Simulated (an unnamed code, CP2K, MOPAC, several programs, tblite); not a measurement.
Many methods on one cell: NaHgCl3 (cubic perovskite)

NaHgCl3, cubic perovskite, relaxed with r2SCAN in the unnamed code, was computed with several methods. It is cubic, Pm-3m (No. 221); conventional cell a = 5.247 Å, 28.88 Å³ an atom. Na has 12 Cl at 3.71 Å; Hg has 6 Cl at 2.62 Å; Cl has 2 Hg at 2.62 Å and 4 Na at 3.71 Å. All values are calculated for a non-magnetic cell, which may be hypothetical.

```cif
data_structure
_symmetry_space_group_name_H-M 'Pm-3m'
_symmetry_Int_Tables_number 221
_cell_length_a 5.2466
_cell_length_b 5.2466
_cell_length_c 5.2466
_cell_angle_alpha 90.000
_cell_angle_beta 90.000
_cell_angle_gamma 90.000
_cell_volume 144.42
loop_
_atom_site_label
_atom_site_type_symbol
_atom_site_symmetry_multiplicity
_atom_site_Wyckoff_symbol
_atom_site_fract_x
_atom_site_fract_y
_atom_site_fract_z
_atom_site_occupancy
Na1 Na 1 a 0.00000 0.00000 0.00000 1
Hg1 Hg 1 b 0.50000 0.50000 0.50000 1
Cl1 Cl 3 c 0.50000 0.50000 0.00000 1
```

Gaps and times are for a single point on this cell; volume and bulk modulus come from each method's own relaxation or energy curve at fixed shape. Times are rough, from shared hosts (Arm Neoverse V2), and each method has its own mesh and cell size. A star marks a curve whose lowest point is an end point. PM6 (MOPAC), PM7 (MOPAC), GFN1-xTB (tblite), GFN2-xTB (tblite) treat a cluster of cells at its zone centre, which samples few k points: where these miss a band edge, the gap comes out too large for that reason alone. Gaps from k meshes are read at a limited set of points (mesh, symmetry points, PBE's band edges), so each method's own least gap may be somewhat smaller. xTB and the PM methods were fitted mostly to molecules, and can miss a solid's gap by electronvolts. Minimal bases can be far off for gaps. d marks a direct gap, i an indirect one (no mark: not told apart), a dash a value that wasn't computed or didn't pass its checks.

```
                          method              kind      gap (eV)  own volume (Å³/atom)  bulk modulus (GPa)  atoms computed  processor time
light PBE (260 eV, its own mesh)  light plane-wave  overlap 0.46                     –                   –               5           1.3 s
               GFN1-xTB (tblite)     tight binding          0.99                     –                   –              40               –
                     PM7 (MOPAC)    semi-empirical          5.08                     –                   –              40               –
               GFN2-xTB (tblite)     tight binding          0.72                     –                   –              40               –
                     PM6 (MOPAC)    semi-empirical          6.37                     –                   –              40               –
                             PBE         semilocal  overlap 0.57                 29.80                  29               5           5.5 s
                  PBE/SZV (CP2K)       small basis  overlap 0.62                32.13*                   –               5               –
                          r2SCAN         semilocal  overlap 0.13                 28.88                  34               5            15 s
                 PBE/DZVP (CP2K)       small basis  overlap 0.59                 30.00                  29               5               –
```

Volumes against r2SCAN's: PBE +3.2 %, PBE/DZVP (CP2K) +3.9 %.

With PBE and r2SCAN the bands overlap or touch, or nearly. Semilocal functionals can close a real gap, so this doesn't show a metal; small gaps of other methods may in turn close between the points read or with spin-orbit coupling, and the solid may be a semimetal.

Spin-orbit coupling is left out; in compounds of Pb, Bi, Tl or Hg it can lower a gap by up to about 1 eV, split its edges or invert the bands.
